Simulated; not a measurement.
# BPd5: the cost of one run

Computed with an electronic-structure code (DFT PBE, scalar-relativistic, plane waves, PAW, unless a step's input says otherwise).

### Step 1. The starting structure

The structure is tetragonal, space group P-4 (No. 81). Conventional cell: a = 4.428 Å, b = 4.428 Å, c = 4.659 Å, α = 90.00°, β = 90.00°, γ = 90.00°. B (site symmetry -4) has 6 Pd at 1.98 to 2.33 Å as nearest neighbours. Around Pd (site symmetry 1) lie 3 Pd at 1.97 to 2.03 Å and 1 B at 1.98 Å. Pd (site symmetry -4) is surrounded by 2 B at 2.33 Å.

Coordinates:

```cif
data_structure
_symmetry_space_group_name_H-M 'P-4'
_symmetry_Int_Tables_number 81
_cell_length_a 4.4276
_cell_length_b 4.4276
_cell_length_c 4.6592
_cell_angle_alpha 90.000
_cell_angle_beta 90.000
_cell_angle_gamma 90.000
_cell_volume 91.34
loop_
_atom_site_label
_atom_site_type_symbol
_atom_site_symmetry_multiplicity
_atom_site_Wyckoff_symbol
_atom_site_fract_x
_atom_site_fract_y
_atom_site_fract_z
_atom_site_occupancy
B1 B 1 a 0.00000 0.00000 0.00000 1
Pd1 Pd 4 h 0.79566 0.39719 0.01834 1
Pd2 Pd 1 b 0.00000 0.00000 0.50000 1
```

Recipe of the guess: random cell by space group and Wyckoff sites (P-4, No. 81). The dimensions are guesses.

### Step 2. A first look at the guess

The input, input.yaml:

```yaml
crystal:
  lattice:
    - [4.42756085, 0.0, 0.0]
    - [0.0, 4.42756085, 0.0]
    - [0.0, 0.0, 4.65921079]
  atoms:
    - { symbol: B, position: [0.0, 0.0, 0.0] }
    - { symbol: Pd, position: [0.7956615, 0.39719172, 0.01833914] }
    - { symbol: Pd, position: [0.2043385, 0.60280828, 0.01833914] }
    - { symbol: Pd, position: [0.39719172, 0.2043385, 0.98166086] }
    - { symbol: Pd, position: [0.60280828, 0.7956615, 0.98166086] }
    - { symbol: Pd, position: [0.0, 0.0, 0.5] }
basis:
  ecutwfc: 420
kpoints:
  mp_grid: { grid: [4, 4, 4] }
hamiltonian:
  xc: pbe
scf:
  occupations: { method: gaussian, width: 0.1 }
  lower_state_search: "off"
output:
  forces: true
  stress: true
  eigenvalues: true
```

The run is started by

```bash
$ dft run input.yaml --threads 4 --pin off --max-ram 8192MiB --backend cpu --events-out ev --progress --plain --runs-dir out
```

Q: Estimate wall time and peak memory on 4 threads of Arm Neoverse V2, shared host.

About 1.6 s, with a peak of 0.39 GiB.
